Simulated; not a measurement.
BrHOSi, SMILES O[Si]Br, harmonic frequencies at the relaxed geometry

Program: an electronic-structure code through its Python package.

Input file `brhosi.xyz`:
```text
4

O    -0.90400    0.43230   -0.44600
Si   -0.53830   -0.78460    0.54030
Br    1.63860   -0.72970    0.68780
H    -0.14080    1.02170   -0.80240
```

`freq.py`
```python
'''Vibrations of BrHOSi.'''

import itertools

import dft as az
from ase import Atoms
from ase.data import atomic_numbers, covalent_radii
from ase.thermochemistry import IdealGasThermo
import numpy as np

BASIS_SET = 'def2-SVP'
XC = 'b3lyp'


def main() -> None:
    mol = az.Crystal.molecule_from_extxyz('brhosi.xyz')

    base = mol.calculation().basis(gaussian=BASIS_SET).functional(XC)
    symbols = [site.symbol for site in mol.cartesian_sites]
    start = np.array([site.position_ang for site in mol.cartesian_sites], dtype=float)
    summary = base.relax(force_tolerance=0.003).run().report
    end = np.array(summary['positions_ang'])

    # pairs closer than 1.2 times the sum of covalent radii, before or after
    radius = [covalent_radii[atomic_numbers[s]] for s in symbols]
    span = lambda where, i, j: np.linalg.norm(where[i] - where[j])
    bonded = [(i, j) for i, j in itertools.combinations(range(len(symbols)), 2) if min(span(start, i, j), span(end, i, j)) < 1.2 * (radius[i] + radius[j])]
    print('pair        before    after (A)')
    for i, j in bonded:
        print(f'{symbols[i]}{i}-{symbols[j]}{j}'.ljust(10), f'{span(start, i, j):8.4f} {span(end, i, j):8.4f}')

    # frequencies need a stationary point, so they are taken at the relaxed geometry
    minimum = az.Crystal.molecule()
    for symbol, place in zip(symbols, end):
        minimum = minimum.atom(symbol, place.tolist())
    vibrating = minimum.calculation()
    vibrating = vibrating.basis(gaussian=BASIS_SET)
    vibrating = vibrating.functional(XC)
    vibrating = vibrating.phonons(temperatures=(100, 500, 100))
    vib = vibrating.run().report['vibrations']
    sums = vib['harmonic_sums']
    modes = [m['omega_inv_cm'] for m in sums['modes_at_gamma'] if m['rigid_motion'] == 'no']
    print('frequencies (1/cm):', ' '.join(f'{w:.0f}' for w in modes))
    print('imaginary modes:', sum(w < 0 for w in modes), ' zero-point energy:', round(sums['zero_point_energy_ev'], 4), 'eV')
    # rigid rotor and ideal gas, symmetry number taken as one
    gas = IdealGasThermo(vib_energies=[w / 8065.544 for w in modes if w > 0], geometry='linear' if len(modes) == 3 * len(symbols) - 5 else 'nonlinear',
                         atoms=Atoms(symbols, positions=end), symmetrynumber=1, spin=0.0)
    print(f'H(298 K) - E = {gas.get_enthalpy(298.15, verbose=False):.4f} eV')
    print(f'S(298 K, 1 bar) = {96485.33 * gas.get_entropy(298.15, 1e5, verbose=False):.1f} J/(mol K) with symmetry number 1')


if __name__ == '__main__':
    main()
```

```console
$ python freq.py
pair        before    after (A)
O0-Si1       1.6085   1.6586
O0-H3        1.0281   0.9695
Si1-Br2      2.1826   2.3172
frequencies (1/cm): 214 370 526 731 891 3795
imaginary modes: 0  zero-point energy: 0.4046 eV
H(298 K) - E = 0.5412 eV
S(298 K, 1 bar) = 292.2 J/(mol K) with symmetry number 1
```

What to keep in mind:
- The frequencies are harmonic and unscaled, in a modest basis. The result belongs to the one conformer reached from this start, and soft torsions count as harmonic oscillators.
- b3lyp holds the VWN-RPA fit, as in Gaussian; the form of ORCA and Turbomole is b3lyp5.
- The entropy takes a symmetry number of 1; a symmetric molecule's is lower by R ln(sigma).
- Timing: 52 s on 1 thread of Arm Neoverse V1 (shared host), peak memory 0.26 GiB.

(A comment or docstring line of the script was reworded after the run, the code is as it ran; lines on the test bed's own set-up are left out of the output.)
